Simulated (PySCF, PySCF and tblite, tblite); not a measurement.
# C3H8O3Si2: conformers and averaged spectra, part 2 of 4

PySCF and tblite. Atoms count from 0. The steps go on from the part before.

## Step 3: GFN2-xTB relaxation, conformer 3

What the job is given:

```
{"job": {"xc": "GFN2-xTB", "basis": "xTB", "kind": "relax"}, "charge": 0, "multiplicity": 1}
C     -2.229100     0.588500     1.351100
O     -1.239300     0.421300     0.337600
C     -1.010900    -0.889700     0.004100
O     -1.632100    -1.835400     0.449100
Si     0.286600    -1.245100    -1.297800
Si     1.825700     0.450000    -1.170600
C      2.077500     0.831300     0.634800
O      2.236300    -0.092800     1.426200
H     -3.202500     0.233900     0.990100
H     -2.321400     1.659300     1.571800
H     -1.955600     0.070600     2.270800
H      0.954800    -2.569700    -1.120500
H     -0.296800    -1.251400    -2.674600
H      3.108900     0.079900    -1.856300
H      1.319800     1.670000    -1.877400
H      2.070700     1.888400     0.950300
```

Standard output:

```text
step      E/eV     max force
  0    -709.85148    1.835
  1    -709.96495    1.830
  2    -710.03618    0.754
  3    -710.05963    0.424
  4    -710.08161    0.336
  5    -710.09689    0.380
  6    -710.11792    0.402
  7    -710.13446    0.472
  8    -710.14824    0.340
  9    -710.15733    0.224
 10    -710.16411    0.198
 11    -710.16915    0.183
 12    -710.17401    0.199
 13    -710.17706    0.140
 14    -710.17870    0.097
 15    -710.17973    0.080
 16    -710.18071    0.094
 17    -710.18173    0.097
 18    -710.18262    0.071
 19    -710.18331    0.066
 20    -710.18388    0.063
 21    -710.18440    0.062
 22    -710.18497    0.060
 23    -710.18565    0.070
 24    -710.18651    0.078
 25    -710.18763    0.115
 26    -710.18894    0.129
 27    -710.19012    0.091
 28    -710.19096    0.079
 29    -710.19156    0.054
 30    -710.19211    0.080
 31    -710.19267    0.080
 32    -710.19319    0.052
 33    -710.19359    0.053
 34    -710.19391    0.045
 35    -710.19427    0.068
 36    -710.19480    0.079
 37    -710.19553    0.072
 38    -710.19629    0.068
 39    -710.19698    0.050
 40    -710.19763    0.062
 41    -710.19834    0.069
 42    -710.19907    0.066
 43    -710.19969    0.059
 44    -710.20021    0.055
 45    -710.20080    0.068
 46    -710.20164    0.084
 47    -710.20256    0.080
 48    -710.20320    0.056
 49    -710.20351    0.040
 50    -710.20369    0.036
 51    -710.20369    0.036
 52    -710.20378    0.033
 53    -710.20405    0.038
 54    -710.20418    0.053
 55    -710.20446    0.058
 56    -710.20489    0.056
 57    -710.20509    0.035
 58    -710.20531    0.042
 59    -710.20556    0.049
 60    -710.20585    0.049
 61    -710.20611    0.063
 62    -710.20640    0.060
 63    -710.20673    0.047
 64    -710.20710    0.042
 65    -710.20731    0.043
 66    -710.20751    0.042
 67    -710.20773    0.046
 68    -710.20804    0.052
 69    -710.20838    0.047
 70    -710.20868    0.033
 71    -710.20888    0.032
 72    -710.20906    0.034
 73    -710.20925    0.040
 74    -710.20945    0.038
 75    -710.20965    0.036
 76    -710.20984    0.035
 77    -710.21005    0.038
 78    -710.21028    0.038
 79    -710.21050    0.049
 80    -710.21067    0.041
 81    -710.21079    0.024
 82    -710.21087    0.020
 83    -710.21094    0.022
 84    -710.21100    0.026
 85    -710.21106    0.019
 86    -710.21112    0.019
 87    -710.21119    0.019
 88    -710.21128    0.024
 89    -710.21139    0.028
 90    -710.21150    0.025
 91    -710.21159    0.022
 92    -710.21164    0.016
 93    -710.21168    0.013
 94    -710.21172    0.016
 95    -710.21176    0.020
 96    -710.21180    0.023
 97    -710.21184    0.024
 98    -710.21188    0.019
 99    -710.21193    0.020
100    -710.21198    0.027
101    -710.21205    0.031
102    -710.21212    0.027
103    -710.21217    0.014
104    -710.21220    0.014
105    -710.21222    0.013
106    -710.21224    0.016
107    -710.21227    0.014
108    -710.21230    0.014
109    -710.21233    0.021
110    -710.21238    0.021
111    -710.21244    0.023
112    -710.21251    0.020
113    -710.21257    0.019
114    -710.21261    0.020
115    -710.21265    0.014
116    -710.21268    0.014
117    -710.21272    0.015
118    -710.21276    0.020
119    -710.21280    0.018
120    -710.21283    0.010
121    -710.21284    0.007
122    -710.21285    0.009
123    -710.21286    0.010
124    -710.21287    0.011
125    -710.21288    0.007
126    -710.21289    0.009
127    -710.21290    0.015
128    -710.21292    0.014
129    -710.21293    0.011
130    -710.21295    0.010
131    -710.21296    0.008
132    -710.21297    0.009
133    -710.21298    0.011
134    -710.21300    0.009
135    -710.21301    0.011
136    -710.21303    0.012
137    -710.21305    0.016
138    -710.21309    0.021
139    -710.21312    0.016
140    -710.21315    0.008
141    -710.21316    0.009
142    -710.21317    0.010
143    -710.21319    0.010
144    -710.21321    0.012
145    -710.21324    0.013
146    -710.21327    0.013
147    -710.21330    0.014
148    -710.21334    0.016
149    -710.21338    0.015
150    -710.21342    0.016
151    -710.21345    0.015
152    -710.21347    0.013
153    -710.21352    0.012
154    -710.21357    0.013
155    -710.21361    0.013
156    -710.21364    0.009
157    -710.21365    0.009
158    -710.21367    0.009
159    -710.21370    0.014
160    -710.21372    0.010
161    -710.21373    0.012
162    -710.21375    0.010
163    -710.21376    0.011
164    -710.21379    0.011
165    -710.21381    0.018
166    -710.21382    0.008
167    -710.21383    0.009
168    -710.21384    0.010
169    -710.21385    0.009
170    -710.21386    0.007
171    -710.21386    0.007
172    -710.21387    0.008
173    -710.21388    0.009
174    -710.21390    0.009
175    -710.21391    0.010
176    -710.21392    0.012
177    -710.21395    0.022
178    -710.21397    0.028
179    -710.21400    0.023
180    -710.21403    0.012
181    -710.21404    0.011
182    -710.21406    0.013
183    -710.21408    0.018
184    -710.21411    0.019
185    -710.21415    0.018
186    -710.21419    0.020
187    -710.21424    0.022
188    -710.21428    0.021
189    -710.21430    0.024
190    -710.21434    0.011
191    -710.21436    0.009
192    -710.21437    0.015
193    -710.21439    0.019
194    -710.21442    0.021
195    -710.21444    0.013
196    -710.21446    0.007
197    -710.21446    0.007
198    -710.21447    0.005
199    -710.21447    0.005
200    -710.21448    0.006
201    -710.21448    0.007
202    -710.21449    0.005
203    -710.21449    0.005
204    -710.21450    0.004
205    -710.21450    0.005
206    -710.21450    0.005
207    -710.21450    0.004
```

Relaxing gained 0.363 eV and moved the atoms by 0.32 Å on average (rms).

## Step 4: Shieldings, conformer 1: B97-2/pcSseg-1 in tetrahydrofuran

What the job is given:

```
{"job": {"xc": "B97-2", "basis": "pcSseg-1", "solvent": "tetrahydrofuran", "kind": "nmr", "pop": true}, "charge": 0, "multiplicity": 1}
C     -3.261817    -1.040180    -0.925335
O     -1.914160    -0.634066    -1.164162
C     -1.134395    -0.349641    -0.124822
O     -1.488740    -0.408656     1.031637
Si     0.627237     0.167960    -0.679690
Si     1.713374     0.577283     1.322503
C      3.467022     1.097439     0.730304
O      3.740802     1.136622    -0.445072
H     -3.459698    -1.036003     0.147840
H     -3.394140    -2.043227    -1.330262
H     -3.924026    -0.341673    -1.436021
H      1.129377    -0.944029    -1.495617
H      0.439878     1.310553    -1.581992
H      1.257123     1.692495     2.163839
H      1.948337    -0.543380     2.244020
H      4.246227     1.367447     1.472458
```

Standard output:

```text
coarse grid: 14728 points
cycle   1  E = -923.3257013339  dE =  9.743e-01  |g| = 1.080e+00  |ddm| = 3.592e+00
cycle   2  E = -922.6910169193  dE =  6.347e-01  |g| = 2.088e+00  |ddm| = 2.366e+00
cycle   3  E = -923.5317341077  dE = -8.407e-01  |g| = 2.428e-01  |ddm| = 1.834e+00
cycle   4  E = -923.5406096461  dE = -8.876e-03  |g| = 1.200e-01  |ddm| = 2.063e-01
cycle   5  E = -923.5429848919  dE = -2.375e-03  |g| = 2.569e-02  |ddm| = 7.035e-02
cycle   6  E = -923.5430832829  dE = -9.839e-05  |g| = 1.363e-02  |ddm| = 2.301e-02
cycle   7  E = -923.5431160735  dE = -3.279e-05  |g| = 2.839e-03  |ddm| = 8.934e-03
cycle   8  E = -923.5431177248  dE = -1.651e-06  |g| = 6.078e-04  |ddm| = 3.061e-03
final grid: 134080 points
cycle   9  E = -923.6176710346  dE = -4.826e-05  |g| = 8.088e-03  |ddm| = 2.188e-02
cycle  10  E = -923.6176550302  dE =  1.600e-05  |g| = 1.218e-02  |ddm| = 1.205e-02
cycle  11  E = -923.6176799356  dE = -2.491e-05  |g| = 1.897e-03  |ddm| = 8.146e-03
cycle  12  E = -923.6176805114  dE = -5.758e-07  |g| = 7.319e-04  |ddm| = 1.432e-03
cycle  13  E = -923.6176806051  dE = -9.363e-08  |g| = 1.190e-04  |ddm| = 4.394e-04
cycle  14  E = -923.6176806078  dE = -2.761e-09  |g| = 3.229e-05  |ddm| = 1.176e-04
cycle  15  E = -923.6176806081  dE = -2.278e-10  |g| = 9.330e-06  |ddm| = 2.940e-05
converged SCF energy = -923.6176806081

GIAO shielding tensors (ppm)
atom      isotropic    diamagn.    paramagn.     s11        s22        s33       span
  0 C      137.023     243.026    -106.003     95.093    133.666    182.310     87.217
  1 O      115.694     402.751    -287.057    -90.828    195.787    242.122    332.950
  2 C       -1.689     259.477    -261.166    -99.051     19.049     74.935    173.985
  3 O     -137.527     404.595    -542.122   -502.173   -192.994    282.585    784.758
  4 Si     425.752     882.721    -456.968    369.994    425.712    481.551    111.557
  5 Si     418.137     882.096    -463.959    359.552    410.654    484.206    124.654
  6 C      -65.158     254.769    -319.927   -207.740    -85.441     97.706    305.446
  7 O     -524.022     403.741    -927.763  -1454.146   -491.163    373.243   1827.389
  8 H       26.208      28.530      -2.322     21.882     26.418     30.324      8.441
  9 H       28.301      27.134       1.167     23.907     26.510     34.487     10.580
 10 H       28.290      27.100       1.191     23.908     26.526     34.437     10.529
 11 H       27.360      30.751      -3.392     23.904     26.559     31.617      7.714
 12 H       27.357      30.744      -3.387     23.914     26.551     31.606      7.692
 13 H       27.284      30.295      -3.011     24.606     25.848     31.399      6.792
 14 H       27.287      30.289      -3.003     24.616     25.846     31.397      6.781
 15 H       19.569      24.624      -5.055     13.980     20.127     24.602     10.622
```

Run time: 30 s. Hardware: 1 thread of Arm Neoverse V1, shared host; peak memory 0.95 GiB.

Key values: HOMO -6.77 eV, LUMO -1.47 eV; dipole 1.66 D.

## Step 5: Single-point energy, conformer 1: B3LYP/def2-SVP in tetrahydrofuran

The job, as its differences from that of step 4:

```diff
@@ -1,2 +1,2 @@
-{"job": {"xc": "B97-2", "basis": "pcSseg-1", "solvent": "tetrahydrofuran", "kind": "nmr", "pop": true}, "charge": 0, "multiplicity": 1}
+{"job": {"xc": "B3LYP", "basis": "def2-SVP", "solvent": "tetrahydrofuran", "kind": "sp"}, "charge": 0, "multiplicity": 1}
 C     -3.261817    -1.040180    -0.925335
```

Standard output:

```text
coarse grid: 14728 points
cycle   1  E = -922.9739183915  dE =  9.533e-01  |g| = 1.109e+00  |ddm| = 4.112e+00
cycle   2  E = -922.1946248814  dE =  7.793e-01  |g| = 2.247e+00  |ddm| = 2.940e+00
cycle   3  E = -923.1974144907  dE = -1.003e+00  |g| = 2.708e-01  |ddm| = 2.232e+00
cycle   4  E = -923.2087985005  dE = -1.138e-02  |g| = 1.355e-01  |ddm| = 2.855e-01
cycle   5  E = -923.2119703670  dE = -3.172e-03  |g| = 3.146e-02  |ddm| = 1.016e-01
cycle   6  E = -923.2121347467  dE = -1.644e-04  |g| = 1.517e-02  |ddm| = 3.311e-02
cycle   7  E = -923.2121770352  dE = -4.229e-05  |g| = 3.318e-03  |ddm| = 1.238e-02
cycle   8  E = -923.2121794103  dE = -2.375e-06  |g| = 6.911e-04  |ddm| = 3.815e-03
final grid: 134080 points
cycle   9  E = -923.3613519058  dE = -2.348e-05  |g| = 5.416e-03  |ddm| = 1.846e-02
cycle  10  E = -923.3613408118  dE =  1.109e-05  |g| = 9.332e-03  |ddm| = 1.026e-02
cycle  11  E = -923.3613577207  dE = -1.691e-05  |g| = 1.364e-03  |ddm| = 6.899e-03
cycle  12  E = -923.3613580898  dE = -3.692e-07  |g| = 2.292e-04  |ddm| = 1.131e-03
cycle  13  E = -923.3613580977  dE = -7.834e-09  |g| = 1.011e-04  |ddm| = 2.391e-04
cycle  14  E = -923.3613580997  dE = -1.997e-09  |g| = 2.713e-05  |ddm| = 9.516e-05
cycle  15  E = -923.3613580998  dE = -1.307e-10  |g| = 1.251e-05  |ddm| = 3.304e-05
converged SCF energy = -923.3613580998
```

Wall time 11 s (1 thread of Arm Neoverse V1, shared host); peak memory 0.77 GiB.

In short: HOMO -6.66 eV, LUMO -1.50 eV; dipole 1.61 D.

## Step 6: Shieldings, conformer 2: B97-2/pcSseg-1 in tetrahydrofuran

What the job is given:

```
{"job": {"xc": "B97-2", "basis": "pcSseg-1", "solvent": "tetrahydrofuran", "kind": "nmr", "pop": false}, "charge": 0, "multiplicity": 1}
C      2.843454     0.532427     0.096127
O      1.811460    -0.286960    -0.443463
C      0.785312    -0.568503     0.351958
O      0.706032    -0.223525     1.508120
Si    -0.593119    -1.546271    -0.548308
Si    -2.487769    -0.296883    -0.081676
C     -1.771920     1.481701     0.092219
O     -0.723487     1.775519    -0.427315
H      3.630024     0.572165    -0.652746
H      3.215751     0.103711     1.028772
H      2.450419     1.531084     0.295496
H     -0.187788    -1.696825    -1.947621
H     -0.629039    -2.881242     0.064505
H     -3.479245    -0.185554    -1.161245
H     -3.258500    -0.553523     1.140556
H     -2.319187     2.251624     0.673210
```

Standard output:

```text
coarse grid: 14728 points
cycle   1  E = -923.3259181314  dE =  9.931e-01  |g| = 1.081e+00  |ddm| = 3.598e+00
cycle   2  E = -922.6784630594  dE =  6.475e-01  |g| = 2.102e+00  |ddm| = 2.225e+00
cycle   3  E = -923.5330905104  dE = -8.546e-01  |g| = 2.400e-01  |ddm| = 1.721e+00
cycle   4  E = -923.5416536696  dE = -8.563e-03  |g| = 1.210e-01  |ddm| = 2.057e-01
cycle   5  E = -923.5440817021  dE = -2.428e-03  |g| = 2.327e-02  |ddm| = 7.085e-02
cycle   6  E = -923.5441610893  dE = -7.939e-05  |g| = 1.336e-02  |ddm| = 2.146e-02
cycle   7  E = -923.5441925198  dE = -3.143e-05  |g| = 3.047e-03  |ddm| = 8.590e-03
cycle   8  E = -923.5441944528  dE = -1.933e-06  |g| = 6.947e-04  |ddm| = 3.276e-03
final grid: 134080 points
cycle   9  E = -923.6184936396  dE = -4.976e-05  |g| = 8.012e-03  |ddm| = 2.428e-02
cycle  10  E = -923.6184771804  dE =  1.646e-05  |g| = 1.223e-02  |ddm| = 1.148e-02
cycle  11  E = -923.6185023668  dE = -2.519e-05  |g| = 1.908e-03  |ddm| = 7.978e-03
cycle  12  E = -923.6185029516  dE = -5.848e-07  |g| = 7.428e-04  |ddm| = 1.392e-03
cycle  13  E = -923.6185030489  dE = -9.731e-08  |g| = 1.169e-04  |ddm| = 4.361e-04
cycle  14  E = -923.6185030515  dE = -2.600e-09  |g| = 3.707e-05  |ddm| = 1.155e-04
cycle  15  E = -923.6185030518  dE = -2.988e-10  |g| = 1.107e-05  |ddm| = 3.671e-05
converged SCF energy = -923.6185030518

GIAO shielding tensors (ppm)
atom      isotropic    diamagn.    paramagn.     s11        s22        s33       span
  0 C      132.496     244.848    -112.351     99.571    120.490    177.429     77.858
  1 O      102.012     402.358    -300.345   -105.234    189.336    221.935    327.169
  2 C       -4.059     257.209    -261.268    -99.015     14.146     72.690    171.705
  3 O     -144.344     406.346    -550.689   -493.375   -231.405    291.749    785.123
  4 Si     437.450     881.426    -443.976    400.739    440.184    471.427     70.689
  5 Si     428.687     881.574    -452.887    373.490    438.122    474.450    100.960
  6 C      -63.700     254.092    -317.792   -199.512    -89.875     98.288    297.800
  7 O     -524.201     407.634    -931.835  -1465.137   -498.833    391.367   1856.504
  8 H       27.750      27.859      -0.109     24.231     26.243     32.775      8.544
  9 H       27.524      28.530      -1.005     23.840     25.685     33.047      9.208
 10 H       27.816      30.446      -2.630     23.866     26.058     33.525      9.659
 11 H       27.526      29.652      -2.126     23.580     26.582     32.415      8.835
 12 H       27.727      28.807      -1.080     25.287     25.551     32.342      7.055
 13 H       27.634      28.853      -1.219     24.688     25.987     32.226      7.538
 14 H       27.245      29.510      -2.265     24.418     25.327     31.991      7.573
 15 H       19.586      28.125      -8.539     14.574     20.298     23.887      9.313
```

It took 29 s on 1 thread of Arm Neoverse V1, shared host; peak memory 0.98 GiB.

In short: HOMO -6.82 eV, LUMO -1.59 eV; dipole 1.78 D.

## Step 7: Single-point energy, conformer 2: B3LYP/def2-SVP in tetrahydrofuran

The job, as its differences from that of step 6:

```diff
@@ -1,2 +1,2 @@
-{"job": {"xc": "B97-2", "basis": "pcSseg-1", "solvent": "tetrahydrofuran", "kind": "nmr", "pop": false}, "charge": 0, "multiplicity": 1}
+{"job": {"xc": "B3LYP", "basis": "def2-SVP", "solvent": "tetrahydrofuran", "kind": "sp"}, "charge": 0, "multiplicity": 1}
 C      2.843454     0.532427     0.096127
```

Standard output:

```text
coarse grid: 14728 points
cycle   1  E = -922.9740923200  dE =  9.726e-01  |g| = 1.110e+00  |ddm| = 4.117e+00
cycle   2  E = -922.1819077329  dE =  7.922e-01  |g| = 2.260e+00  |ddm| = 2.718e+00
cycle   3  E = -923.1992379360  dE = -1.017e+00  |g| = 2.653e-01  |ddm| = 2.052e+00
cycle   4  E = -923.2099072967  dE = -1.067e-02  |g| = 1.375e-01  |ddm| = 2.849e-01
cycle   5  E = -923.2132033400  dE = -3.296e-03  |g| = 2.789e-02  |ddm| = 1.014e-01
cycle   6  E = -923.2133284602  dE = -1.251e-04  |g| = 1.508e-02  |ddm| = 2.968e-02
cycle   7  E = -923.2133698983  dE = -4.144e-05  |g| = 3.541e-03  |ddm| = 1.193e-02
cycle   8  E = -923.2133726412  dE = -2.743e-06  |g| = 7.857e-04  |ddm| = 3.909e-03
final grid: 134080 points
cycle   9  E = -923.3621447290  dE = -2.438e-05  |g| = 5.632e-03  |ddm| = 2.045e-02
cycle  10  E = -923.3621319881  dE =  1.274e-05  |g| = 9.906e-03  |ddm| = 1.070e-02
cycle  11  E = -923.3621511029  dE = -1.911e-05  |g| = 1.395e-03  |ddm| = 7.136e-03
cycle  12  E = -923.3621515027  dE = -3.998e-07  |g| = 2.308e-04  |ddm| = 1.122e-03
cycle  13  E = -923.3621515103  dE = -7.686e-09  |g| = 1.061e-04  |ddm| = 2.412e-04
cycle  14  E = -923.3621515125  dE = -2.198e-09  |g| = 1.868e-05  |ddm| = 9.485e-05
cycle  15  E = -923.3621515126  dE = -8.913e-11  |g| = 4.759e-06  |ddm| = 2.513e-05
converged SCF energy = -923.3621515126
```

Run time: 11 s. Hardware: 1 thread of Arm Neoverse V1, shared host; peak memory 0.77 GiB.

In short: HOMO -6.72 eV, LUMO -1.63 eV; dipole 1.50 D.

## Step 8: Shieldings, conformer 3: B97-2/pcSseg-1 in tetrahydrofuran

What the job is given:

```
{"job": {"xc": "B97-2", "basis": "pcSseg-1", "solvent": "tetrahydrofuran", "kind": "nmr", "pop": false}, "charge": 0, "multiplicity": 1}
C     -2.035055     0.655573     1.246084
O     -1.134791     0.249474     0.221551
C     -1.001462    -1.068759    -0.002418
O     -1.628479    -1.911916     0.581183
Si     0.301541    -1.311515    -1.390297
Si     1.681674     0.533449    -1.190953
C      1.921886     0.750765     0.705918
O      1.647145    -0.130652     1.481229
H     -2.957496     0.075123     1.184194
H     -2.231339     1.713489     1.089126
H     -1.576261     0.492499     2.223324
H      0.886324    -2.643108    -1.219411
H     -0.456077    -1.337561    -2.650474
H      3.047296     0.396128    -1.717294
H      1.206839     1.836927    -1.673965
H      2.320658     1.709028     1.100793
```

Standard output:

```text
coarse grid: 14728 points
cycle   1  E = -923.3268808631  dE =  9.845e-01  |g| = 1.080e+00  |ddm| = 3.591e+00
cycle   2  E = -922.6604953858  dE =  6.664e-01  |g| = 2.124e+00  |ddm| = 2.333e+00
cycle   3  E = -923.5330884696  dE = -8.726e-01  |g| = 2.466e-01  |ddm| = 1.816e+00
cycle   4  E = -923.5420628116  dE = -8.974e-03  |g| = 1.279e-01  |ddm| = 2.215e-01
cycle   5  E = -923.5447940648  dE = -2.731e-03  |g| = 2.510e-02  |ddm| = 7.658e-02
cycle   6  E = -923.5448887375  dE = -9.467e-05  |g| = 1.390e-02  |ddm| = 2.233e-02
cycle   7  E = -923.5449228284  dE = -3.409e-05  |g| = 2.911e-03  |ddm| = 8.766e-03
cycle   8  E = -923.5449245917  dE = -1.763e-06  |g| = 6.810e-04  |ddm| = 3.385e-03
final grid: 134080 points
cycle   9  E = -923.6193766782  dE = -4.900e-05  |g| = 8.506e-03  |ddm| = 2.315e-02
cycle  10  E = -923.6193587860  dE =  1.789e-05  |g| = 1.289e-02  |ddm| = 1.229e-02
cycle  11  E = -923.6193867242  dE = -2.794e-05  |g| = 1.894e-03  |ddm| = 8.446e-03
cycle  12  E = -923.6193872850  dE = -5.608e-07  |g| = 7.771e-04  |ddm| = 1.450e-03
cycle  13  E = -923.6193873917  dE = -1.066e-07  |g| = 1.259e-04  |ddm| = 4.718e-04
cycle  14  E = -923.6193873947  dE = -3.055e-09  |g| = 3.524e-05  |ddm| = 1.175e-04
cycle  15  E = -923.6193873950  dE = -2.710e-10  |g| = 1.129e-05  |ddm| = 3.427e-05
converged SCF energy = -923.6193873950

GIAO shielding tensors (ppm)
atom      isotropic    diamagn.    paramagn.     s11        s22        s33       span
  0 C      134.630     244.330    -109.701    100.068    124.639    179.182     79.114
  1 O      105.658     405.628    -299.970    -97.520    198.452    216.041    313.562
  2 C        0.756     254.755    -253.998    -97.339     27.555     72.053    169.392
  3 O     -146.213     403.201    -549.414   -492.673   -234.095    288.128    780.801
  4 Si     436.089     880.993    -444.904    387.388    450.998    469.881     82.493
  5 Si     427.940     881.560    -453.620    376.079    431.352    476.389    100.311
  6 C      -62.449     254.030    -316.478   -196.885    -87.999     97.538    294.423
  7 O     -513.918     405.633    -919.551  -1438.769   -493.771    390.786   1829.556
  8 H       27.325      28.845      -1.520     23.582     25.643     32.750      9.168
  9 H       28.171      29.428      -1.257     24.152     26.811     33.550      9.398
 10 H       28.384      30.256      -1.872     24.146     26.724     34.282     10.136
 11 H       27.715      28.922      -1.207     24.243     26.036     32.868      8.625
 12 H       27.648      28.694      -1.046     25.264     25.557     32.123      6.859
 13 H       27.660      28.815      -1.155     24.644     25.929     32.407      7.762
 14 H       27.255      30.277      -3.022     24.666     25.654     31.445      6.779
 15 H       19.491      28.437      -8.946     14.266     20.344     23.863      9.597
```

Wall time 29 s (1 thread of Arm Neoverse V1, shared host); peak memory 1 GiB.

Key values: HOMO -6.79 eV, LUMO -1.50 eV; dipole 4.57 D.

(Part 2 of 4 ends here.)
